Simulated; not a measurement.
# GeC2N4: the cell at several levels of theory, part 2 of 2

The system is GeC2N4 (beta-nitride host), a generated structure that needn't be the ground state.

Plane waves. Earlier steps stand in the parts before.

## Step 3: Relaxation with r2SCAN

Start: the result of step 2.

Input file input.yaml:

```yaml
crystal:
  lattice:
    - [7.1871352775, 0.0, -0.0188744276]
    - [0.0, 2.6627920002, 0.0]
    - [-3.6099133726, 0.0, 5.9197968797]
  atoms:
    - { symbol: C, position: [0.5592775134, 0.5, 0.8104693475] }
    - { symbol: Ge, position: [0.8349721426, 0.0, 0.2251460494] }
    - { symbol: Ge, position: [0.7699919997, 0.0, 0.6202643623] }
    - { symbol: C, position: [0.246124582, 0.5, 0.4083377806] }
    - { symbol: C, position: [0.1963163618, 0.5, 0.7734133151] }
    - { symbol: C, position: [0.3973841312, 0.0, 0.1736044475] }
    - { symbol: "N", position: [0.328346574, 0.5, 0.6503527811] }
    - { symbol: "N", position: [0.6349174038, 0.0, 0.315920919] }
    - { symbol: "N", position: [0.7165328146, 0.5, 0.7479458968] }
    - { symbol: "N", position: [0.5974549287, 0.0, 0.9397291397] }
    - { symbol: "N", position: [0.0613091201, 0.0, 0.6883438555] }
    - { symbol: "N", position: [1.0172799805, 0.5, 0.2703117922] }
    - { symbol: "N", position: [0.3344173862, 0.0, 0.3522474971] }
    - { symbol: "N", position: [0.3056750615, 0.5, 0.0239128162] }
kpoints:
  mp_grid: { grid: [4, 8, 4] }
hamiltonian:
  xc: r2scan
scf:
  occupations: { method: fermi_dirac, width: 0.02 }
relax:
  f_tol: 0.005
  cell: {}
output:
  write_density: true
  write_potential: true
  elf: true
  volumetric_format: npy
```

Output:

```text
Engine: dft, x86_64-unknown-linux-gnu
Pseudopotentials: kind: paw
Pseudopotential: C, paw, valence charge 4, recommended cutoff 500 eV (meta_gga), C.paw
Pseudopotential: Ge, paw, valence charge 14, recommended cutoff 500 eV (meta_gga), Ge.paw
Pseudopotential: N, paw, valence charge 5, recommended cutoff 500 eV (meta_gga), N.paw
Functional definition: r2SCAN
  parameter k0 = 0.174
  parameter k1 = 0.065
  parameter a1 = 4.9479
  exchange = r2scan_x(k0 = k0, k1 = k1, a1 = a1)
  correlation = r2scan_c
Crystal: 14 atoms, lattice volume = 113.111 Å³
Basis set: ecut = 500 eV, 2861 PW (Γ), exchange–correlation on 216×80×216 points (64 copies of the dense FFT grid, shifted against one another)
Bands: 56, of which v1, the nominal top of the filled ones, is band 42 counted from 1 (41 counted from 0)
Symmetry: 2 space group operations
Space group: Pm (ITA 6), of the structure as read, at distance tolerance 4.8e-5 Å
k-points: 50 of 128 (time reversal used)
Non-local potential: C, projectors of the file, l = 0: 2, l = 1: 2, l = 2: 1
Non-local potential: Ge, projectors of the file, l = 0: 2, l = 1: 2, l = 2: 3, l = 3: 1
Non-local potential: N, projectors of the file, l = 0: 2, l = 1: 2, l = 2: 1
PAW form: soft (Blöchl's): semilocal exchange-correlation on the pseudo side does not see the compensation charge
PAW frozen core: C, regenerated for the run's functional (the file was generated under x = pbe(κ = 0.804, μ = 0.2195149727645171), c = pbe(β = 0.06672455060314922))
PAW frozen core: Ge, regenerated for the run's functional (the file was generated under x = pbe(κ = 0.804, μ = 0.2195149727645171), c = pbe(β = 0.06672455060314922))
PAW frozen core: N, regenerated for the run's functional (the file was generated under x = pbe(κ = 0.804, μ = 0.2195149727645171), c = pbe(β = 0.06672455060314922))
PAW one-centre angular grid: C, 302 points (default); XC on 239 of its mesh's 2573 points in the sphere
PAW one-centre angular grid: Ge, 590 points (default); XC on 160 Gauss nodes
PAW one-centre angular grid: N, 302 points (default); XC on 160 Gauss nodes
Initial density: superposition of atomic densities (neutral atoms: chi_scale 0, normalization atom), corrected by the library's trained network
Initial wavefunctions: pseudopotential atomic-orbital guess
Functional: x = r2scan, c = r2scan; τ floored in thin density (d = 2e-4 eV/Å³)
SCF iter   1: F=—  HF=-12681.366405 eV  |F-HF|=—  |Δ(HF+E_count)|=         —  Δρ=1.98e-2  dr2=3.81e-1  dr2_τ=1.63e0  ethr=1.77e-3  ⟨swp⟩=6.4  Hψ=12281  notcnv=0  defer=54
preconditioner: auto → Resta (q_TF=auto, 2.596 Å⁻¹)  ε∞=3.6  [insulator: Δε(μ)=2.857 eV  Ē_g=19.977 eV  σ=0.020 eV  W_gap=1.00  n_scr=32 (ndim 8)  ℏωp=32.0 eV  f_vac=0.028  D(μ)=0.00/eV (n_scr^D=0)  ε∞_Penn≈3.6]
SCF iter   2: F=—  HF=-12681.593753 eV  |F-HF|=—  |Δ(HF+E_count)|=   2.27e-1  Δρ=8.80e-3  dr2=5.13e-2  dr2_τ=5.88e-3  ethr=4.54e-4  ⟨swp⟩=2.2  Hψ=5076  notcnv=0  defer=275
SCF iter   3: F=—  HF=-12681.587450 eV  |F-HF|=—  |Δ(HF+E_count)|=   6.30e-3  Δρ=3.06e-3  dr2=5.31e-3  dr2_τ=4.47e-4  ethr=6.11e-5  ⟨swp⟩=2.7  Hψ=4090  notcnv=0  defer=275
SCF iter   4: F=—  HF=-12681.587704 eV  |F-HF|=—  |Δ(HF+E_count)|=   2.54e-4  Δρ=6.50e-4  dr2=4.22e-4  dr2_τ=8.77e-5  ethr=6.32e-6  ⟨swp⟩=2.1  Hψ=4986  notcnv=0  defer=275
SCF iter   5: F=—  HF=-12681.587695 eV  |F-HF|=—  |Δ(HF+E_count)|=   9.64e-6  Δρ=2.25e-4  dr2=4.00e-5  dr2_τ=4.38e-6  ethr=5.03e-7  ⟨swp⟩=2.0  Hψ=4551  notcnv=0  defer=275
SCF iter   6: F=—  HF=-12681.587804 eV  |F-HF|=—  |Δ(HF+E_count)|=   1.10e-4  Δρ=6.89e-5  dr2=4.19e-6  dr2_τ=6.06e-7  ethr=4.76e-8  ⟨swp⟩=2.0  Hψ=4880  notcnv=0  defer=275
SCF iter   7: F=—  HF=-12681.587804 eV  |F-HF|=—  |Δ(HF+E_count)|=   5.53e-7  Δρ=2.12e-5  dr2=3.51e-7  dr2_τ=3.86e-8  ethr=4.99e-9  ⟨swp⟩=2.0  Hψ=4625  notcnv=0  defer=275
SCF iter   8: F=-12681.587804 eV  HF=-12681.587804 eV  |F-HF|=7.93e-9  |Δ(HF+E_count)|=   1.93e-7  Δρ=5.36e-6  dr2=3.11e-8  dr2_τ=3.15e-9  ethr=1.19e-10  ⟨swp⟩=9.9  Hψ=19031  notcnv=0
SCF 1 converged in 8 iterations: F = -12681.587804 eV  dr2 = 3.11e-8
relax step   1: F+E_penalty+E_count = -12681.58780410 eV  Δ(F+E_penalty+E_count) = +0.000e0 eV  max|allowed force component| = 4.962e-1 eV/Å  Δτ_max = 0.0000 Å  P = -6.272 GPa  Ω = 113.111 Å³  (8 SCF iters, dr2 threshold 1.00e-7 eV, accepted)
[... from here on, the SCF cycles and remarks between the steps are left out ...]
relax step   2: F+E_penalty+E_count = -12681.63485472 eV  Δ(F+E_penalty+E_count) = -4.705e-2 eV  max|allowed force component| = 2.515e-1 eV/Å  Δτ_max = 0.0077 Å  P = -2.408 GPa  Ω = 111.638 Å³  energy of the carried Pulay correction = +8.219e-4 eV  (6 SCF iters, dr2 threshold 1.40e-6 eV, accepted)
relax step   3: F+E_penalty+E_count = -12681.64584046 eV  Δ(F+E_penalty+E_count) = -1.099e-2 eV  max|allowed force component| = 1.259e-1 eV/Å  Δτ_max = 0.0101 Å  P = +0.133 GPa  Ω = 110.820 Å³  energy of the carried Pulay correction = +1.284e-3 eV  (5 SCF iters, dr2 threshold 1.40e-6 eV, accepted)
relax step   4: F+E_penalty+E_count = -12681.64517995 eV  Δ(F+E_penalty+E_count) = +6.605e-4 eV  max|allowed force component| = 2.669e-1 eV/Å  Δτ_max = 0.0355 Å  P = +0.304 GPa  Ω = 111.036 Å³  energy of the carried Pulay correction = +1.161e-3 eV  (6 SCF iters, dr2 threshold 9.91e-7 eV, rejected (line search))
relax step   5: F+E_penalty+E_count = -12681.64893641 eV  Δ(F+E_penalty+E_count) = -3.096e-3 eV  max|allowed force component| = 5.591e-2 eV/Å  Δτ_max = 0.0173 Å  P = +0.163 GPa  Ω = 110.951 Å³  energy of the carried Pulay correction = +1.209e-3 eV  (9 SCF iters, accepted)
relax step   6: F+E_penalty+E_count = -12681.64860653 eV  Δ(F+E_penalty+E_count) = +3.299e-4 eV  max|allowed force component| = 1.366e-1 eV/Å  Δτ_max = 0.0158 Å  P = -0.046 GPa  Ω = 111.124 Å³  energy of the carried Pulay correction = +1.112e-3 eV  (6 SCF iters, dr2 threshold 2.69e-7 eV, rejected (line search))
relax step   7: F+E_penalty+E_count = -12681.64943559 eV  Δ(F+E_penalty+E_count) = -4.992e-4 eV  max|allowed force component| = 2.124e-2 eV/Å  Δτ_max = 0.0078 Å  P = +0.026 GPa  Ω = 111.034 Å³  energy of the carried Pulay correction = +1.163e-3 eV  (9 SCF iters, accepted)
relax step   8: F+E_penalty+E_count = -12681.64945599 eV  Δ(F+E_penalty+E_count) = -2.040e-5 eV  max|allowed force component| = 3.019e-2 eV/Å  Δτ_max = 0.0045 Å  P = -0.011 GPa  Ω = 111.064 Å³  energy of the carried Pulay correction = +1.145e-3 eV  (6 SCF iters, dr2 threshold 2.82e-8 eV, accepted)
relax step   9: F+E_penalty+E_count = -12681.64948127 eV  Δ(F+E_penalty+E_count) = -2.528e-5 eV  max|allowed force component| = 1.923e-2 eV/Å  Δτ_max = 0.0017 Å  P = +0.018 GPa  Ω = 111.052 Å³  energy of the carried Pulay correction = +1.152e-3 eV  (5 SCF iters, dr2 threshold 5.70e-8 eV, accepted)
relax step  10: F+E_penalty+E_count = -12681.64950047 eV  Δ(F+E_penalty+E_count) = -1.920e-5 eV  max|allowed force component| = 4.740e-3 eV/Å  Δτ_max = 0.0006 Å  P = +0.006 GPa  Ω = 111.056 Å³  energy of the carried Pulay correction = +1.150e-3 eV  (4 SCF iters, dr2 threshold 2.31e-8 eV, accepted)
relax step  11: F+E_penalty+E_count = -12681.64832219 eV  Δ(F+E_penalty+E_count) = +1.178e-3 eV  max|allowed force component| = 4.778e-3 eV/Å  Δτ_max = 0.0000 Å  P = +0.010 GPa  Ω = 111.056 Å³  stress off target by 2.02e-2 GPa  SCF on the basis re-selected at this cell (its energy is not comparable with the rows above)  (5 SCF iters)
basis re-selected at this cell: Δ(F+E_penalty+E_count) = +1.178e-3 eV, ΔP = +0.004 GPa vs the last step (what re-selecting the basis moved, of the pressure what is left beyond the Pulay correction that the steps carried, after the strain that the cell walked since its last selection, with what the two solves' SCF thresholds leave and, on support functions, any second-order correction that the steps lacked; it is no measure of the basis error at this ecutwfc). This SCF's stress stands 2.02e-2 GPa from its target on what of the cell is left free (relax.cell.stress_tol is 5.00e-2 GPa) and its largest allowed force component is 4.78e-3 eV/Å (relax.f_tol is 5.00e-3 eV/Å): within both
SCF converged after 5 iterations
Free energy (F): -12681.648322 eV
Harris-Foulkes:  -12681.648322 eV  (|F-HF|=0.00e0)
Internal energy: -12681.648322 eV  (E = F + TS)
E sigma→0 (E₀):  -12681.648322 eV
Fermi energy:    12.424656 eV
--- Per-component energies (eV) ---
  E_band       = -195.676468
  E_kinetic    = 1642.051424
  E_local      = -6797.412796  (includes V_loc(G=0)·N_el)
  E_nonlocal   = 1314.807760
  E_hartree    = 2751.550816
  E_xc         = -800.241685
  E_vxc        = -1069.451348  (∫ρ·V_xc dr)
  E_paw        = -5511.639432  (= ΣΔE_a)
  E_vpaw       = -849.923380  (= ΣTr[D̂ρ^β])
  E_aug_tail   = 0.000215  (compensation charges beyond the density's cutoff)
  E_vtau       = 61.149788  (kinetic-family band-sum trace: ∫τ·v_τ [+ j·A + Jᵃ·Aᵃ] dr)
  E_ewald      = -5278.257482
  E_core_change = -2.507143  (= ΣΔE_core)
  E_smearing   = -0.000000  (= −TS)
  E_closure    = -0.000000  (closes the sum)
  Σ components = -12681.648322   (vs F -12681.648322, Δ=0.00e0)
--- Forces (eV/Å), atoms counted from 1 ---
  atom   1  C     -0.00082940     0.00000000     0.00049672
  atom   2  Ge     0.00011592     0.00000000     0.00112558
  atom   3  Ge     0.00477919     0.00000000    -0.00201358
  atom   4  C     -0.00095520    -0.00000000     0.00060381
  atom   5  C     -0.00121682    -0.00000000     0.00053104
  atom   6  C     -0.00080216     0.00000000     0.00066169
  atom   7  N     -0.00002827    -0.00000000    -0.00026686
  atom   8  N      0.00158670     0.00000000     0.00152412
  atom   9  N     -0.00159951     0.00000000     0.00154843
  atom  10  N      0.00013214    -0.00000000    -0.00159122
  atom  11  N     -0.00123431     0.00000000    -0.00168956
  atom  12  N      0.00131542     0.00000000    -0.00084234
  atom  13  N     -0.00171841    -0.00000000     0.00134183
  atom  14  N      0.00047253    -0.00000000    -0.00141007
  max |Σ_I F_I| component: 1.96e-5 eV/Å
--- Stress (GPa, compression-positive) ---
        0.003601       0.000000      -0.000678
        0.000000       0.005269       0.000000
       -0.000697       0.000000       0.020198
  P = ⅓ Tr σ = 0.0097 GPa (0.097 kbar)
--- Band table (eV; the first three rows and the last of 50) ---
  k-point 0: bands = ["-15.0479", "-14.9948", "-14.7398", "-14.7238", "-14.6225", "-14.6063", "-14.5664", "-14.5478", "-14.5399", "-14.4762", "-12.2527", "-10.3797", "-9.9804", "-9.3582", "-8.0426", "-7.6290", "-6.5426", "-5.2101", "-1.3175", "-0.5236", "-0.2715", "0.0495", "0.1971", "2.4756", "3.0691", "3.3854", "4.2599", "4.5696", "4.7594", "5.3332", "5.6735", "5.8125", "6.8095", "8.6835", "8.8801", "9.1821", "9.2708", "9.6025", "10.1164", "10.5980", "10.7882", "11.0353", "13.8019", "13.9979", "14.3258", "14.7659", "15.8382", "16.4544", "17.0080", "17.5356", "17.7410", "18.1675", "18.7689", "19.3108", "19.9303", "20.1802"]
[... 3 lines left out ...]
--- Relaxed structure (10 steps of the walk, 8 accepted, 1 SCFs on fresh bases) ---
  F+E_penalty+E_count = -12681.64832219 eV   max|allowed force component| = 4.778e-3 eV/Å   (the final SCF, on the basis selected at the relaxed cell)
  cell:  # Å, volume = 111.0555 Å³
    - [7.126837231029879, 0.0, -0.01048953309791676]
    - [0.0, 2.6453451805926074, 0.0]
    - [-3.572783677517663, 0.0, 5.895877996188453]
  atoms:
    - { symbol: C, position: [0.5594608893844389, 0.5, 0.8093625341366378] }
    - { symbol: Ge, position: [0.8329235483715507, 0.0, 0.22245080847440227] }
    - { symbol: Ge, position: [0.7714302233819208, 0.0, 0.6195907595546057] }
    - { symbol: C, position: [0.2451433751729536, 0.5, 0.40799617276209016] }
    - { symbol: C, position: [0.1968942407546648, 0.5, 0.7736674431882633] }
    - { symbol: C, position: [0.39823009818756006, 0.0, 0.17438411462152656] }
    - { symbol: N, position: [0.3283706533867679, 0.5, 0.650975165127022] }
    - { symbol: N, position: [0.6369771069900458, 0.0, 0.31715298373490175] }
    - { symbol: N, position: [0.7143775600939591, 0.5, 0.7427113573579573] }
    - { symbol: N, position: [0.5989094707220105, 0.0, 0.9391130827053982] }
    - { symbol: N, position: [0.06178851859142148, 0.0, 0.6912478661962712] }
    - { symbol: N, position: [1.0152240270969646, 0.5, 0.27400449714031566] }
    - { symbol: N, position: [0.3326139656282935, 0.0, 0.35162314131446615] }
    - { symbol: N, position: [0.30765632233744783, 0.5, 0.02572007368614171] }
```

It took 23 s on 1 × NVIDIA H100 80GB HBM3 with 2 threads of AMD EPYC 7R13 (Zen 3), shared host; peak host memory 1.3 GiB.

Ionic steps:

| step | energy change (meV/atom) | largest force (eV/Å) | pressure (GPa) | volume (Å³/atom) |
| --- | --- | --- | --- | --- |
| 1 | 0.0 | 0.4962 | -6.27 | 8.079 |
| 2 | -3.4 | 0.2515 | -2.41 | 7.974 |
| 3 | -4.1 | 0.1259 | 0.13 | 7.916 |
| 4* | -4.1 | 0.2669 | 0.30 | 7.931 |
| 5 | -4.4 | 0.0559 | 0.16 | 7.925 |
| 6* | -4.3 | 0.1366 | -0.05 | 7.937 |
| 7 | -4.4 | 0.0212 | 0.03 | 7.931 |
| 8 | -4.4 | 0.0302 | -0.01 | 7.933 |
| 9 | -4.4 | 0.0192 | 0.02 | 7.932 |
| 10 | -4.4 | 0.0047 | 0.01 | 7.933 |
| 11 | -4.3 | 0.0048 | 0.01 | 7.933 |

A star marks a trial step that the optimiser took back.

Step 11 solves the same cell on a plane-wave basis chosen anew, so the energy can jump there without a move.

The table lists every geometry solved, with passes on a fresh basis, whose energies don't compare exactly with the rows above.

|  | before | after | change |
| --- | --- | --- | --- |
| a (Å) | 6.901 | 6.875 | -0.37 % |
| b (Å) | 2.663 | 2.645 | -0.66 % |
| c (Å) | 6.934 | 6.894 | -0.57 % |
| β (°) | 117.400 | 117.658 | +0.22 % |
| volume (Å³/atom) | 8.079 | 7.933 | -1.82 % |
| shortest distance (Å) | 1.405 | 1.399 | -0.45 % |
| space group | Pm | Pm | same |

Density in a lattice plane of the grid's cell (edges 7.13 and 6.89 Å, at 0.000 of the third edge), which holds Ge and C and N.

Values in e/Å³, 12 rows by 12 columns:
```
 0.03  0.06  0.10  0.11  0.07  0.16  1.51  3.43  1.78  0.21  0.07  0.03
 0.17  0.48  0.54  0.18  0.07  0.20  0.95  1.20  0.28  0.10  0.13  0.11
 1.17  3.36  1.23  0.16  0.09  0.13  0.21  0.16  0.16  0.44  0.82  0.44
 3.07  3.64  0.53  0.11  0.15  0.10  0.07  0.09  0.43  9.78 10.29  0.94
 1.61  0.72  0.11  0.11  0.12  0.09  0.09  0.17  1.42 31.99  2.34  0.68
 0.25  0.10  0.06  0.11  0.28  0.58  0.28  0.21  0.97  1.23  0.30  0.24
 0.16  0.09  0.09  0.46  2.33  2.36  0.34  0.50  2.01  1.00  0.24  0.20
 0.34  0.13  0.22  1.99  3.38  1.48  0.54  2.41  3.47  1.12  0.99  1.30
 0.29  0.12  0.28  1.44  1.75  1.46  1.75  2.66  1.88  1.35 36.39  3.64
 0.12  0.05  0.14  0.39  1.34  1.52  0.90  0.47  0.46  3.98 12.31  0.50
 0.03  0.02  0.06  0.30  1.05  0.61  0.16  0.34  0.96  1.04  0.42  0.09
 0.01  0.02  0.06  0.20  0.26  0.12  0.38  2.73  2.91  0.57  0.06  0.02
```
Columns run along the first of these edges and rows up along the second, over one cell in 12 and 12 even steps from the bottom left corner. Atoms in the plane (fractional): Ge at (0.83, 0.22), Ge at (0.77, 0.62), C at (0.40, 0.17), N at (0.64, 0.32), N at (0.60, 0.94), N at (0.06, 0.69), N at (0.33, 0.35).

ELF in the same plane.

Ten even steps from ' ' (0.00) to '@' (0.93):
```
                    ..##@@%%::::%%%%**..        
  ........          ==%%@@**::**%%++..          
--++****==::..      --####**####==..      ..  ..
##@@@@%%##==..        ::==++++::      ......::==
@@%%++****==            ....      ..::::::::--##
%%::..++**::                    ..::..    ::++%%
**==##%%==                    ..::..      ::**%%
@@@@@@**..                  ..::::        --##@@
@@@@**::            ::==--....::::    ..::--**%%
++--..          ::++%%%%**....::------::....--++
..          ..--**%%@@@@**..::**##%%**--..  ....
....      ..++**==##@@%%::..++%%%%##**==::......
::..    ..++##--  ++%%++..==**--::**##++::::::::
::..    --##%%++++%%%%++**##==..==%%##--..  ..::
..      ++%%@@%%@@@@****@@%%****%%##--      ..::
..    ..++####%%%%--  ++@@%%****++--..      ::::
        ::--==++==  ..++++--::..::::..  ..::::..
          ..--++++====--..  ..==++++==--::....  
          ..::==++==::  ..++%%%%%%%%##++::..    
            ....::..  ::%%@@@@**##@@%%++..      
```
Columns run along the first of these edges and rows up along the second, over one cell in 24 and 20 even steps from the bottom left corner. Atoms in the plane (fractional): Ge at (0.83, 0.22), Ge at (0.77, 0.62), C at (0.40, 0.17), N at (0.64, 0.32), N at (0.60, 0.94), N at (0.06, 0.69), N at (0.33, 0.35).

Both are smooth fields of the valence electrons: close to the nuclei they are not physical.

Maxima of ELF outside the ion cores: 0.93 beside N, off the lines to its neighbours, 0.6 Å from N; 0.91 on the N–C line, 0.7 Å from N.

## Step 4: The cells side by side

What follows sums up all 2 parts.

```
 level  a (Å)  b (Å)  c (Å)    β (°)  volume (Å³/atom)  space group  SCF geometries
   PBE  6.901  2.663  6.934  117.400             8.079           Pm              19
r2SCAN  6.875  2.645  6.894  117.658             7.933           Pm              11
```

In words: From the start to the first minimum the volume moved by -7.7 %. r2SCAN gives the smallest cell and PBE the largest; they differ by 1.9 % in volume, a mean of 0.6 % in length.
